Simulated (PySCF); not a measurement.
**HF/3-21G run of C3H5Ga (SMILES C#[C][GaH][CH3])**

Aim: the vertical ionisation energy of C3H5Ga at HF/3-21G, from 2 runs. Input form: a Python script.

Program for the calculation: PySCF 2.14.0.

### 1 The structure to begin with

C3H5Ga has 9 atoms, charge 0, and is taken as a singlet. SMILES: `C#[C][GaH][CH3]`. The shape is that of a PBE0-D4/def2-TZVP optimisation.

Bond lengths: C1–C2 1.210 Å, C2–Ga3 1.925 Å, Ga3–C4 1.958 Å, C1–H5 1.066 Å, Ga3–H6 1.564 Å, C4–H7 1.093 Å, C4–H8 1.090 Å, C4–H9 1.094 Å. Some angles: C1–C2–Ga3 179.3°, C2–Ga3–C4 117.4°, C2–C1–H5 179.8°, C2–Ga3–H6 117.1°, C4–Ga3–H6 125.5°, Ga3–C4–H7 109.9°, Ga3–C4–H8 112.6°, Ga3–C4–H9 109.4°, H7–C4–H8 109.1°, H7–C4–H9 106.9°.

### 2 The energy at HF/3-21G

input.xyz reads:

```xyz
9

C      1.498700     0.816800    -2.138700
C      0.950000     0.745200    -1.062800
Ga     0.068800     0.611200     0.643700
C     -1.036100    -0.972500     0.966400
H      1.983700     0.883100    -3.086100
H      0.292600     1.783100     1.655500
H     -0.451400    -1.877200     0.782100
H     -1.435200    -1.006300     1.980000
H     -1.871000    -0.983500     0.260000
```

input.py reads:

```python
from pyscf import gto

system = gto.M(
    atom='input.xyz',
    spin=0,
    charge=0,
    max_memory=1860,
    verbose=3,
    basis='3-21g',
)

mf = system.RHF()
mf.conv_tol = 1e-10
mf.kernel()
if not mf.converged:
    mf = mf.newton().run(mf.mo_coeff, mf.mo_occ)

e_tot = mf.e_tot
print(f'total energy: {e_tot:.8f} hartree')
```

On the command line:

```bash
OMP_NUM_THREADS=1 python input.py
```

What it wrote:

```text
converged SCF energy = -2029.67616695929
total energy: -2029.67616696 hartree
```

It took 0.87 s on 1 thread of Arm Neoverse V2, shared host; peak memory 0.13 GiB.

### 3 The doublet cation at the same level

mol.xyz reads:

```xyz
9

C      1.498700     0.816800    -2.138700
C      0.950000     0.745200    -1.062800
Ga     0.068800     0.611200     0.643700
C     -1.036100    -0.972500     0.966400
H      1.983700     0.883100    -3.086100
H      0.292600     1.783100     1.655500
H     -0.451400    -1.877200     0.782100
H     -1.435200    -1.006300     1.980000
H     -1.871000    -0.983500     0.260000
```

calc.py reads:

```python
from pyscf import gto, scf

mol = gto.Mole()
mol.atom = 'mol.xyz'
mol.basis = '3-21g'
mol.verbose = 3
mol.charge = 1
mol.spin = 1
mol.max_memory = 1860
mol.build()

hf = scf.UHF(mol)
hf.conv_tol = 1e-10
hf.kernel()
if not hf.converged:
    hf = hf.newton().run(hf.mo_coeff, hf.mo_occ)

e_tot = hf.e_tot
print('E(%s) = %.9f' % ('HF', e_tot))
```

On the command line:

```bash
OMP_NUM_THREADS=1 python calc.py
```

What it wrote:

```text
converged SCF energy = -2029.33985272425  <S^2> = 0.76116492  2S+1 = 2.0111339
E(HF) = -2029.339852724
```

It took 1.1 s on 1 thread of Arm Neoverse V2, shared host; peak memory 0.11 GiB.

### 4 What came out

At HF/3-21G:

| quantity | value |
| --- | --- |
| singlet C3H5Ga: total energy | -2029.67617 Eh |
| singlet C3H5Ga: dipole moment | 0.55 D |
| singlet C3H5Ga: HOMO energy | -10.28 eV |
| singlet C3H5Ga: LUMO energy | 1.44 eV |
| singlet C3H5Ga: HOMO–LUMO gap | 11.73 eV |
| doublet cation: total energy | -2029.33985 Eh |
| doublet cation: HOMO energy (highest over α and β) | -15.55 eV |
| doublet cation: LUMO energy (lowest over α and β) | -7.96 eV |
| doublet cation: ⟨S²⟩ | 0.761 |
| vertical ionisation energy (to the doublet cation) | 9.152 eV |

What this shows: The vertical ionisation energy comes to 9.15 eV (883 kJ/mol). −ε(HOMO) before ionisation, 10.28 eV, is 1.13 eV above this ionisation energy. Mulliken charges (doublet cation) run from -1.04 on C4 to +1.18 on Ga3; they depend strongly on the basis.
